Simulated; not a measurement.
# Rb3SeF: response at fixed volumes, part 2 of 2

Aim: for Rb3SeF, find the volume at zero pressure and see how it responds at chosen volumes.

DFT PBEsol, scalar-relativistic, plane waves, PAW. Earlier steps stand in the parts before. This is a trial structure built by rule; it need not be a known or stable form of this composition.

## 7. Elastic constants at 1.046 V0

Contents of input.yaml:

```yaml
crystal:
  lattice:
    - [5.3768, 0.0, 0.0]
    - [0.0, 5.3768, 0.0]
    - [0.0, 0.0, 5.3768]
  atoms:
    - { symbol: Se, position: [0.0, 0.0, 0.0] }
    - { symbol: F, position: [0.5, 0.5, 0.5] }
    - { symbol: Rb, position: [0.5, 0.5, 0.0] }
    - { symbol: Rb, position: [0.5, 0.0, 0.5] }
    - { symbol: Rb, position: [0.0, 0.5, 0.5] }
basis:
  ecutwfc: 420
kpoints:
  mp_grid: { grid: [6, 6, 6] }
hamiltonian:
  xc: pbesol
scf:
  occupations: { method: fixed }
output:
  forces: true
  stress: true
  eigenvalues: true
elastic:
  mode: relaxed_ion
  stencil: two_point
```

Launch:

```sh
$ dft run input.yaml --threads 1 --pin off --max-ram 1228MiB --backend cpu --events-out ev --progress --plain --runs-dir out
```

The program printed:

```text
Warning: RAYON_NUM_THREADS=1 ignored (pool sized by the plan → 1); use --threads N
Engine: dft, aarch64-unknown-linux-gnu
Pseudopotentials: kind: paw
Pseudopotential: Se, paw, valence charge 16, recommended cutoff 420 eV (normal), Se.paw
Pseudopotential: F, paw, valence charge 7, recommended cutoff 420 eV (normal), F.paw
Pseudopotential: Rb, paw, valence charge 9, recommended cutoff 420 eV (normal), Rb.paw
Functional definition: PBEsol
  exchange = pbesol_x
  correlation = pbesol_c
Crystal: 5 atoms, lattice volume = 155.443 Å³
Basis set: ecut = 420 eV, 2969 PW (Γ), exchange–correlation on 80×80×80 points (8 copies of the dense FFT grid, shifted against one another)
Bands: 30, of which v1, the nominal top of the filled ones, is band 25 counted from 1 (24 counted from 0)
Symmetry: 48 space group operations
Space group: Pm-3m (ITA 221), of the structure as read, at distance tolerance 5.4e-5 Å
k-points: 20 of 216
Non-local potential: Se, projectors of the file, l = 0: 2, l = 1: 2, l = 2: 3, l = 3: 1
Non-local potential: F, projectors of the file, l = 0: 2, l = 1: 2, l = 2: 1
Non-local potential: Rb, projectors of the file, l = 0: 3, l = 1: 2, l = 2: 2
PAW form: soft (Blöchl's): semilocal exchange-correlation on the pseudo side does not see the compensation charge
PAW frozen core: Se, regenerated for the run's functional, and the local potential with it (the file was generated under x = pbe(κ = 0.804, μ = 0.2195149727645171), c = pbe(β = 0.06672455060314922))
PAW frozen core: F, regenerated for the run's functional, and the local potential with it (the file was generated under x = pbe(κ = 0.804, μ = 0.2195149727645171), c = pbe(β = 0.06672455060314922))
PAW frozen core: Rb, regenerated for the run's functional, and the local potential with it (the file was generated under x = pbe(κ = 0.804, μ = 0.2195149727645171), c = pbe(β = 0.06672455060314922))
PAW one-centre angular grid: Se, 590 points (default); XC on 64 Gauss nodes
PAW one-centre angular grid: F, 110 points (default); XC on 64 Gauss nodes
PAW one-centre angular grid: Rb, 110 points (default); XC on 64 Gauss nodes
Initial density: superposition of atomic densities (neutral atoms: chi_scale 0, normalization atom), corrected by the library's trained network
Initial wavefunctions: pseudopotential atomic-orbital guess
Functional: x = pbesol(κ = 0.804, μ = 0.12345679012345678), c = pbesol(β = 0.046)
SCF iter   1: F=—  HF=-15881.204822 eV  |F-HF|=—  |Δ(HF+E_count)|=         —  Δρ=5.02e-3  dr2=3.44e-2  ethr=1.77e-3  ⟨swp⟩=5.0  Hψ=2321  notcnv=0  defer=32
preconditioner: auto → Resta (q_TF=auto, 2.258 Å⁻¹)  ε∞=2.9  [insulator: Δε(μ)=1.817 eV  Ē_g=12.122 eV  n_scr=26 (ndim 8)  ℏωp=16.8 eV  f_vac=0.009  ε∞_Penn≈2.9]
SCF iter   2: F=—  HF=-15881.196419 eV  |F-HF|=—  |Δ(HF+E_count)|=   8.40e-3  Δρ=1.58e-3  dr2=3.36e-3  ethr=6.88e-5  ⟨swp⟩=2.4  Hψ=1158  notcnv=0  defer=54
SCF iter   3: F=—  HF=-15881.195942 eV  |F-HF|=—  |Δ(HF+E_count)|=   4.77e-4  Δρ=6.48e-4  dr2=8.99e-4  ethr=6.71e-6  ⟨swp⟩=2.0  Hψ=958  notcnv=0  defer=55
SCF iter   4: F=—  HF=-15881.195966 eV  |F-HF|=—  |Δ(HF+E_count)|=   2.32e-5  Δρ=2.60e-4  dr2=2.66e-4  ethr=1.80e-6  ⟨swp⟩=2.0  Hψ=752  notcnv=0  defer=53
SCF iter   5: F=—  HF=-15881.195944 eV  |F-HF|=—  |Δ(HF+E_count)|=   2.20e-5  Δρ=5.89e-5  dr2=1.12e-5  ethr=5.31e-7  ⟨swp⟩=2.4  Hψ=793  notcnv=0  defer=43
SCF iter   6: F=—  HF=-15881.195970 eV  |F-HF|=—  |Δ(HF+E_count)|=   2.60e-5  Δρ=2.09e-5  dr2=8.10e-7  ethr=2.25e-8  ⟨swp⟩=2.0  Hψ=1080  notcnv=0  defer=20
SCF iter   7: F=—  HF=-15881.195966 eV  |F-HF|=—  |Δ(HF+E_count)|=   4.14e-6  Δρ=3.40e-6  dr2=2.24e-8  ethr=1.62e-9  ⟨swp⟩=2.0  Hψ=900  notcnv=0  defer=20
SCF iter   8: F=—  HF=-15881.195966 eV  |F-HF|=—  |Δ(HF+E_count)|=   1.67e-8  Δρ=8.14e-7  dr2=1.43e-9  ethr=4.49e-11  ⟨swp⟩=2.0  Hψ=1081  notcnv=0  defer=20
SCF iter   9: F=—  HF=-15881.195966 eV  |F-HF|=—  |Δ(HF+E_count)|=  9.22e-10  Δρ=2.25e-7  dr2=9.58e-11  ethr=2.86e-12  ⟨swp⟩=2.5  Hψ=883  notcnv=0  defer=20
SCF iter  10: F=—  HF=-15881.195966 eV  |F-HF|=—  |Δ(HF+E_count)|=  1.56e-10  Δρ=3.58e-8  dr2=2.43e-12  ethr=1.92e-13 (applied; sched 1.00e-12)  ⟨swp⟩=2.0  Hψ=891  notcnv=0  defer=20
SCF iter  11: F=—  HF=-15881.195966 eV  |F-HF|=—  |Δ(HF+E_count)|=  3.64e-12  Δρ=8.99e-9  dr2=1.23e-13  ethr=4.86e-15 (applied; sched 1.00e-12)  ⟨swp⟩=2.0  Hψ=896  notcnv=0  defer=20
SCF iter  12: F=-15881.195966 eV  HF=-15881.195966 eV  |F-HF|=1.82e-12  |Δ(HF+E_count)|=  5.46e-12  Δρ=5.33e-9  dr2=2.58e-14  ethr=1.00e-12  ⟨swp⟩=11.9  Hψ=3127  notcnv=0
SCF 1 converged in 12 iterations: F = -15881.195966 eV  dr2 = 2.58e-14
Crystal: 5 atoms, lattice volume = 155.132 Å³
Symmetry: 16 space group operations
k-points: 40 of 216
Initial density: handed on by an earlier stage of this run
Initial wavefunctions: those handed on with the density
iter 1 solved again at ethr=1.14e-7 eV; its pass at ethr=3.10e-3 eV (dr2=5.70e-5 eV) is discarded
SCF iter   1: F=—  HF=-15881.196846 eV  |F-HF|=—  |Δ(HF+E_count)|=         —  Δρ=1.41e-4  dr2=3.86e-5  ethr=1.14e-7  ⟨swp⟩=3.0  Hψ=5446  notcnv=0  defer=104
preconditioner: auto → Resta (q_TF=auto, 2.259 Å⁻¹)  ε∞=2.9  [insulator: Δε(μ)=1.892 eV  Ē_g=12.139 eV  n_scr=26 (ndim 8)  ℏωp=16.9 eV  f_vac=0.003  ε∞_Penn≈2.9]
SCF iter   2: F=—  HF=-15881.196869 eV  |F-HF|=—  |Δ(HF+E_count)|=   2.27e-5  Δρ=7.90e-5  dr2=5.25e-6  ethr=7.73e-8  ⟨swp⟩=2.0  Hψ=1832  notcnv=0  defer=42
SCF iter   3: F=—  HF=-15881.196864 eV  |F-HF|=—  |Δ(HF+E_count)|=   4.61e-6  Δρ=2.78e-5  dr2=1.87e-6  ethr=1.05e-8  ⟨swp⟩=2.0  Hψ=1720  notcnv=0  defer=42
SCF iter   4: F=—  HF=-15881.196864 eV  |F-HF|=—  |Δ(HF+E_count)|=   3.35e-7  Δρ=7.74e-6  dr2=1.39e-7  ethr=3.75e-9  ⟨swp⟩=2.9  Hψ=1953  notcnv=0  defer=41
SCF iter   5: F=—  HF=-15881.196864 eV  |F-HF|=—  |Δ(HF+E_count)|=   8.94e-9  Δρ=2.34e-6  dr2=1.34e-8  ethr=2.79e-10  ⟨swp⟩=2.0  Hψ=1840  notcnv=0  defer=41
SCF iter   6: F=—  HF=-15881.196864 eV  |F-HF|=—  |Δ(HF+E_count)|=   1.31e-9  Δρ=7.58e-7  dr2=1.72e-9  ethr=2.67e-11  ⟨swp⟩=2.0  Hψ=2160  notcnv=0  defer=41
SCF iter   7: F=—  HF=-15881.196864 eV  |F-HF|=—  |Δ(HF+E_count)|=  5.51e-10  Δρ=2.68e-7  dr2=1.12e-10  ethr=3.44e-12  ⟨swp⟩=2.0  Hψ=2160  notcnv=0  defer=41
SCF iter   8: F=—  HF=-15881.196864 eV  |F-HF|=—  |Δ(HF+E_count)|=  7.64e-11  Δρ=3.40e-8  dr2=2.66e-12  ethr=2.24e-13 (applied; sched 1.00e-12)  ⟨swp⟩=2.2  Hψ=1825  notcnv=0  defer=41
SCF iter   9: F=—  HF=-15881.196864 eV  |F-HF|=—  |Δ(HF+E_count)|=  5.46e-12  Δρ=8.25e-9  dr2=1.15e-13  ethr=5.33e-15 (applied; sched 1.00e-12)  ⟨swp⟩=2.0  Hψ=2160  notcnv=0  defer=41
SCF iter  10: F=-15881.196864 eV  HF=-15881.196864 eV  |F-HF|=0.00e0  |Δ(HF+E_count)|=    0.00e0  Δρ=1.21e-9  dr2=2.55e-15  ethr=1.00e-12  ⟨swp⟩=4.1  Hψ=3993  notcnv=0
SCF 2 converged in 10 iterations: F = -15881.196864 eV  dr2 = 2.55e-15
Crystal: 5 atoms, lattice volume = 155.754 Å³
Basis set: ecut = 420 eV, 2971 PW (Γ), exchange–correlation on 80×80×80 points (8 copies of the dense FFT grid, shifted against one another)
iter 1 solved again at ethr=5.03e-10 eV; its pass at ethr=3.10e-3 eV (dr2=2.51e-7 eV) is discarded
SCF iter   1: F=—  HF=-15881.194667 eV  |F-HF|=—  |Δ(HF+E_count)|=         —  Δρ=8.50e-5  dr2=2.61e-7  ethr=5.03e-10  ⟨swp⟩=3.4  Hψ=5002  notcnv=0  defer=42
preconditioner: auto → Resta (q_TF=auto, 2.258 Å⁻¹)  ε∞=2.9  [insulator: Δε(μ)=1.881 eV  Ē_g=12.135 eV  n_scr=26 (ndim 8)  ℏωp=16.8 eV  f_vac=0.004  ε∞_Penn≈2.9]
SCF iter   2: F=—  HF=-15881.194793 eV  |F-HF|=—  |Δ(HF+E_count)|=   1.26e-4  Δρ=4.31e-5  dr2=7.99e-8  ethr=5.03e-10  ⟨swp⟩=2.0  Hψ=1960  notcnv=0  defer=42
SCF iter   3: F=—  HF=-15881.194824 eV  |F-HF|=—  |Δ(HF+E_count)|=   3.06e-5  Δρ=1.31e-5  dr2=2.34e-8  ethr=1.60e-10  ⟨swp⟩=2.0  Hψ=1840  notcnv=0  defer=42
SCF iter   4: F=—  HF=-15881.194827 eV  |F-HF|=—  |Δ(HF+E_count)|=   2.77e-6  Δρ=1.24e-6  dr2=4.99e-10  ethr=4.67e-11  ⟨swp⟩=2.0  Hψ=1830  notcnv=0  defer=42
SCF iter   5: F=—  HF=-15881.194827 eV  |F-HF|=—  |Δ(HF+E_count)|=   2.02e-8  Δρ=2.67e-7  dr2=7.12e-11  ethr=9.98e-13 (applied; sched 1.00e-12)  ⟨swp⟩=2.0  Hψ=2160  notcnv=0  defer=42
SCF iter   6: F=—  HF=-15881.194827 eV  |F-HF|=—  |Δ(HF+E_count)|=  6.37e-11  Δρ=6.67e-8  dr2=6.74e-12  ethr=1.42e-13 (applied; sched 1.00e-12)  ⟨swp⟩=2.2  Hψ=1862  notcnv=0  defer=42
SCF iter   7: F=—  HF=-15881.194827 eV  |F-HF|=—  |Δ(HF+E_count)|=  1.09e-11  Δρ=4.14e-8  dr2=1.99e-12  ethr=1.35e-14 (applied; sched 1.00e-12)  ⟨swp⟩=2.0  Hψ=2157  notcnv=0  defer=42
SCF iter   8: F=—  HF=-15881.194827 eV  |F-HF|=—  |Δ(HF+E_count)|=  1.82e-12  Δρ=1.12e-8  dr2=1.14e-13  ethr=3.97e-15 (applied; sched 1.00e-12)  ⟨swp⟩=2.0  Hψ=1840  notcnv=0  defer=42
SCF iter   9: F=-15881.194827 eV  HF=-15881.194827 eV  |F-HF|=1.82e-12  |Δ(HF+E_count)|=  1.82e-12  Δρ=3.82e-9  dr2=1.28e-14  ethr=1.00e-12  ⟨swp⟩=4.6  Hψ=3631  notcnv=0
SCF 3 converged in 9 iterations: F = -15881.194827 eV  dr2 = 1.28e-14
Symmetry: 8 space group operations
k-points: 52 of 216
iter 1 solved again at ethr=3.41e-8 eV; its pass at ethr=3.10e-3 eV (dr2=1.71e-5 eV) is discarded
SCF iter   1: F=—  HF=-15881.195822 eV  |F-HF|=—  |Δ(HF+E_count)|=         —  Δρ=8.54e-5  dr2=4.50e-6  ethr=3.41e-8  ⟨swp⟩=3.0  Hψ=7225  notcnv=0  defer=98
preconditioner: auto → Resta (q_TF=auto, 2.258 Å⁻¹)  ε∞=2.9  [insulator: Δε(μ)=1.889 eV  Ē_g=12.137 eV  n_scr=26 (ndim 8)  ℏωp=16.8 eV  f_vac=0.004  ε∞_Penn≈2.9]
SCF iter   2: F=—  HF=-15881.195900 eV  |F-HF|=—  |Δ(HF+E_count)|=   7.83e-5  Δρ=4.49e-5  dr2=1.57e-6  ethr=9.01e-9  ⟨swp⟩=2.0  Hψ=2295  notcnv=0  defer=54
SCF iter   3: F=—  HF=-15881.195916 eV  |F-HF|=—  |Δ(HF+E_count)|=   1.59e-5  Δρ=1.72e-5  dr2=2.88e-7  ethr=3.14e-9  ⟨swp⟩=2.3  Hψ=2395  notcnv=0  defer=54
SCF iter   4: F=—  HF=-15881.195916 eV  |F-HF|=—  |Δ(HF+E_count)|=   1.26e-7  Δρ=4.45e-6  dr2=1.98e-8  ethr=5.77e-10  ⟨swp⟩=2.0  Hψ=2236  notcnv=0  defer=54
SCF iter   5: F=—  HF=-15881.195916 eV  |F-HF|=—  |Δ(HF+E_count)|=   1.25e-7  Δρ=1.26e-6  dr2=1.89e-9  ethr=3.97e-11  ⟨swp⟩=2.7  Hψ=2430  notcnv=0  defer=54
SCF iter   6: F=—  HF=-15881.195916 eV  |F-HF|=—  |Δ(HF+E_count)|=   1.34e-9  Δρ=4.78e-7  dr2=2.13e-10  ethr=3.78e-12  ⟨swp⟩=2.0  Hψ=1820  notcnv=0  defer=54
SCF iter   7: F=—  HF=-15881.195916 eV  |F-HF|=—  |Δ(HF+E_count)|=  1.16e-10  Δρ=7.82e-8  dr2=1.26e-11  ethr=4.25e-13 (applied; sched 1.00e-12)  ⟨swp⟩=2.1  Hψ=2410  notcnv=0  defer=54
SCF iter   8: F=—  HF=-15881.195916 eV  |F-HF|=—  |Δ(HF+E_count)|=  3.64e-12  Δρ=2.44e-8  dr2=9.49e-13  ethr=2.51e-14 (applied; sched 1.00e-12)  ⟨swp⟩=2.0  Hψ=2808  notcnv=0  defer=54
SCF iter   9: F=-15881.195916 eV  HF=-15881.195916 eV  |F-HF|=1.82e-12  |Δ(HF+E_count)|=  1.82e-12  Δρ=6.56e-9  dr2=8.83e-14  ethr=1.00e-12  ⟨swp⟩=3.0  Hψ=6141  notcnv=0
SCF 4 converged in 9 iterations: F = -15881.195916 eV  dr2 = 8.83e-14
iter 1 solved again at ethr=2.49e-10 eV; its pass at ethr=3.10e-3 eV (dr2=1.24e-7 eV) is discarded
SCF iter   1: F=—  HF=-15881.195822 eV  |F-HF|=—  |Δ(HF+E_count)|=         —  Δρ=5.94e-5  dr2=1.29e-7  ethr=2.49e-10  ⟨swp⟩=2.8  Hψ=6206  notcnv=0  defer=55
SCF iter   2: F=—  HF=-15881.195900 eV  |F-HF|=—  |Δ(HF+E_count)|=   7.81e-5  Δρ=3.02e-5  dr2=4.50e-8  ethr=2.49e-10  ⟨swp⟩=2.0  Hψ=2548  notcnv=0  defer=55
SCF iter   3: F=—  HF=-15881.195914 eV  |F-HF|=—  |Δ(HF+E_count)|=   1.42e-5  Δρ=1.09e-5  dr2=1.03e-8  ethr=8.99e-11  ⟨swp⟩=2.0  Hψ=2392  notcnv=0  defer=55
SCF iter   4: F=—  HF=-15881.195916 eV  |F-HF|=—  |Δ(HF+E_count)|=   2.02e-6  Δρ=1.01e-6  dr2=4.70e-10  ethr=2.07e-11  ⟨swp⟩=2.0  Hψ=2392  notcnv=0  defer=55
SCF iter   5: F=—  HF=-15881.195916 eV  |F-HF|=—  |Δ(HF+E_count)|=   1.03e-8  Δρ=2.41e-7  dr2=5.13e-11  ethr=9.40e-13 (applied; sched 1.00e-12)  ⟨swp⟩=2.0  Hψ=2392  notcnv=0  defer=55
SCF iter   6: F=—  HF=-15881.195916 eV  |F-HF|=—  |Δ(HF+E_count)|=  9.09e-12  Δρ=7.52e-8  dr2=4.82e-12  ethr=1.03e-13 (applied; sched 1.00e-12)  ⟨swp⟩=2.2  Hψ=2523  notcnv=0  defer=55
SCF iter   7: F=—  HF=-15881.195916 eV  |F-HF|=—  |Δ(HF+E_count)|=  1.46e-11  Δρ=1.50e-8  dr2=3.49e-13  ethr=9.64e-15 (applied; sched 1.00e-12)  ⟨swp⟩=2.0  Hψ=2808  notcnv=0  defer=55
SCF iter   8: F=-15881.195916 eV  HF=-15881.195916 eV  |F-HF|=3.64e-12  |Δ(HF+E_count)|=  1.82e-12  Δρ=6.91e-9  dr2=5.30e-14  ethr=1.00e-12  ⟨swp⟩=4.1  Hψ=4989  notcnv=0
SCF 5 converged in 8 iterations: F = -15881.195916 eV  dr2 = 5.30e-14
SCF converged after 12 iterations
Free energy (F): -15881.195966 eV
Harris-Foulkes:  -15881.195966 eV  (|F-HF|=1.82e-12)
Internal energy: -15881.195966 eV  (E = F + TS)
E sigma→0 (E₀):  -15881.195966 eV
Fermi energy:    4.739158 eV
--- Per-component energies (eV) ---
  E_band       = -659.350421
  E_kinetic    = 904.790365
  E_local      = -5059.149540  (includes V_loc(G=0)·N_el)
  E_nonlocal   = 5.208384
  E_hartree    = 2031.633598
  E_xc         = -571.620232
  E_vxc        = -610.869907  (∫ρ·V_xc dr)
  E_paw        = -9769.335813  (= ΣΔE_a)
  E_vpaw       = 37.401641  (= ΣTr[D̂ρ^β])
  E_aug_tail   = 0.001447  (compensation charges beyond the density's cutoff)
  E_ewald      = -3424.146078
  E_core_change = 1.421905  (= ΣΔE_core)
  E_smearing   = -0.000000  (= −TS)
  E_closure    = 0.000000  (closes the sum)
  Σ components = -15881.195966   (vs F -15881.195966, Δ=0.00e0)
--- Forces (eV/Å), atoms counted from 1 ---
  atom   1  Se    -0.00000000     0.00000000     0.00000000
  atom   2  F      0.00000000    -0.00000000     0.00000000
  atom   3  Rb    -0.00000000    -0.00000000     0.00000000
  atom   4  Rb     0.00000000    -0.00000000     0.00000000
  atom   5  Rb     0.00000000     0.00000000     0.00000000
  max |Σ_I F_I| component: 6.40e-29 eV/Å
--- Stress (GPa, compression-positive) ---
       -0.531129       0.000000       0.000000
        0.000000      -0.531129       0.000000
        0.000000       0.000000      -0.531129
  P = ⅓ Tr σ = -0.5311 GPa (-5.311 kbar)
--- Band table (eV; the first three rows and the last of 20) ---
  k-point 0: bands = ["-40.5230", "-40.5230", "-40.5230", "-40.5226", "-40.5226", "-21.9231", "-21.7328", "-21.7328", "-17.6519", "-6.4880", "-6.4880", "-6.4880", "-5.8383", "-5.8383", "-5.8383", "-5.6417", "-5.6417", "-5.6417", "-5.4547", "1.0637", "1.0637", "1.0637", "4.7392", "4.7392", "4.7392", "6.6282", "7.9664", "7.9664", "8.9305", "8.9305"]
  k-point 1: bands = ["-40.5230", "-40.5230", "-40.5230", "-40.5226", "-40.5226", "-21.9112", "-21.7419", "-21.7327", "-17.6628", "-6.4587", "-6.4587", "-6.4237", "-5.8513", "-5.8513", "-5.8455", "-5.7514", "-5.6622", "-5.6622", "-5.3297", "0.8902", "1.0564", "1.0564", "4.3910", "4.6841", "4.6841", "7.0745", "8.1912", "8.3253", "9.0377", "9.2066"]
  k-point 2: bands = ["-40.5230", "-40.5230", "-40.5230", "-40.5226", "-40.5226", "-21.8818", "-21.7657", "-21.7324", "-17.6844", "-6.3894", "-6.3894", "-6.3108", "-5.8949", "-5.8949", "-5.8600", "-5.8295", "-5.6962", "-5.6962", "-5.1994", "0.5533", "1.0424", "1.0424", "3.9162", "4.5821", "4.5821", "7.8449", "8.7691", "9.1619", "9.3241", "9.9526"]
  k-point 19: bands = ["-40.5230", "-40.5230", "-40.5230", "-40.5226", "-40.5226", "-21.7824", "-21.7824", "-21.7824", "-17.7875", "-6.2968", "-6.2968", "-6.2968", "-6.2220", "-5.6049", "-5.6049", "-5.5860", "-5.5860", "-5.5860", "-5.4110", "0.2760", "0.2760", "0.2760", "4.4776", "4.4776", "4.4776", "8.5239", "8.5239", "8.5239", "9.4023", "11.3104"]
--- Elastic constants: 2 strain directions × 2 members + reference (group order 48) ---
  dense FFT box of the reference and of every strained cell: 40×40×40
  strains applied: 11, 23; error gains: componentwise 1.00 (the most a stress slope's error grows in a printed constant), spectral 1.73 (1 for all six strains in a standard setting)
  C = ∂σ_k/∂η_j (tension-positive GPa; Voigt order 11 22 33 23 13 12):
        43.749      7.252      7.252     -0.000     -0.000     -0.000
         7.252     43.749      7.252     -0.000     -0.000     -0.000
         7.252      7.252     43.749     -0.000     -0.000     -0.000
        -0.000     -0.000     -0.000      9.013      0.000      0.000
         0.000      0.000     -0.000     -0.000      9.013     -0.000
        -0.000     -0.000      0.000      0.000      0.000      9.013
  reference stress σ⁰ (GPa):      0.531      0.531      0.531     -0.000     -0.000     -0.000
  C* (energy form; C + prestress term) asymmetry max|C*_kj − C*_jk| = 2.665e-15 GPa — a small one proves nothing (zero by symmetry where the batch's group is 432, −43m or m−3m); a large one is finite-difference/SCF noise where every solve meets its electron count
  moduli (Voigt/Reuss/Hill, GPa): K = 19.42/19.42/19.42   G = 12.71/11.30/12.00   E = 29.86   ν = 0.244
  mechanically stable: yes (min eigenvalue of sym C = 9.01 GPa)
  strain η (Voigt 11):  stress-route row diagonal C_11 = 43.75 GPa, energy-path curvature d²(F+E_count+ΔE)/dδ²/Ω₀ = 44.13 GPa
         δ    σ_11 (GPa)             F (eV)   n_scf  n_hpsi   n_pw
    -2.000e-3       0.4428      -15881.1968637      10   25997   3064   relax 0 steps, max|allowed force component| 1.51e-29 eV/Å
     2.000e-3       0.6178      -15881.1948267       9   23194   3096   relax 0 steps, max|allowed force component| 1.48e-29 eV/Å
  strain η (Voigt 23):  stress-route row diagonal C_44 = 9.01 GPa, energy-path curvature d²(F+E_count+ΔE)/dδ²/Ω₀ = 9.12 GPa
         δ    σ_23 (GPa)             F (eV)   n_scf  n_hpsi   n_pw
    -2.000e-3      -0.0180      -15881.1959162       9   30954   3068   relax 0 steps, max|allowed force component| 3.31e-28 eV/Å
     2.000e-3       0.0180      -15881.1959162       8   27444   3068   relax 0 steps, max|allowed force component| 2.19e-29 eV/Å
```

Wall time 1.8 min (1 thread of Arm Neoverse N1, shared host); peak memory 0.52 GiB.

The cell stands under -0.5 GPa, so these are stress–strain coefficients at that pressure.

What follows for a polycrystal (Hill averages; density 3.786 g/cm³):

| quantity | value |
| --- | --- |
| bulk modulus B | 19.4 GPa |
| shear modulus G | 12.0 GPa |
| B/G | 1.62 |
| universal anisotropy index | 0.62 |
| sound speeds v_l, v_t | 3059, 1781 m/s |
| Debye temperature Θ | 187 K |

Young's modulus by Cartesian direction:

```
direction  E (GPa)
(1, 0, 0)       42
(0, 1, 0)       42
(0, 0, 1)       42
(1, 1, 0)       26
(1, 0, 1)       26
(0, 1, 1)       26
(1, 1, 1)       23
```

## 8. Summary of results

The summary covers parts 1 to 2.

| quantity | value |
| --- | --- |
| reference volume V0, last point of the coarse search | 29.72 Å³/atom at 0.4 GPa |
| pressure, gap at 1.046 V0 | -0.5 GPa, 1.89 eV |
| C11, C12, C44 (relaxed-ion) | 44, 7, 9 GPa |
| B, G, E (Hill) (relaxed-ion) | 19, 12, 30 GPa |
| Poisson ratio (relaxed-ion) | 0.24 |
| Debye temperature | 187 K |
| step 6, run with dispersion d4, occupations.method cold, occupations.width 0.3, preconditioner none (against step 5) | -61.5 meV/atom; the pressure goes from -0.5 to -0.9 GPa |

**Reading.** It is stable against strain: the least eigenvalue of C is 9 GPa. B/G = 1.62 lies under 1.75, which by Pugh's rule of thumb suggests brittle behaviour; Young's modulus ranges from about 23 to 42 GPa with direction.

These are semilocal Kohn-Sham gaps, which aren't the measured quantity. Such gaps usually fall short of the measured ones.
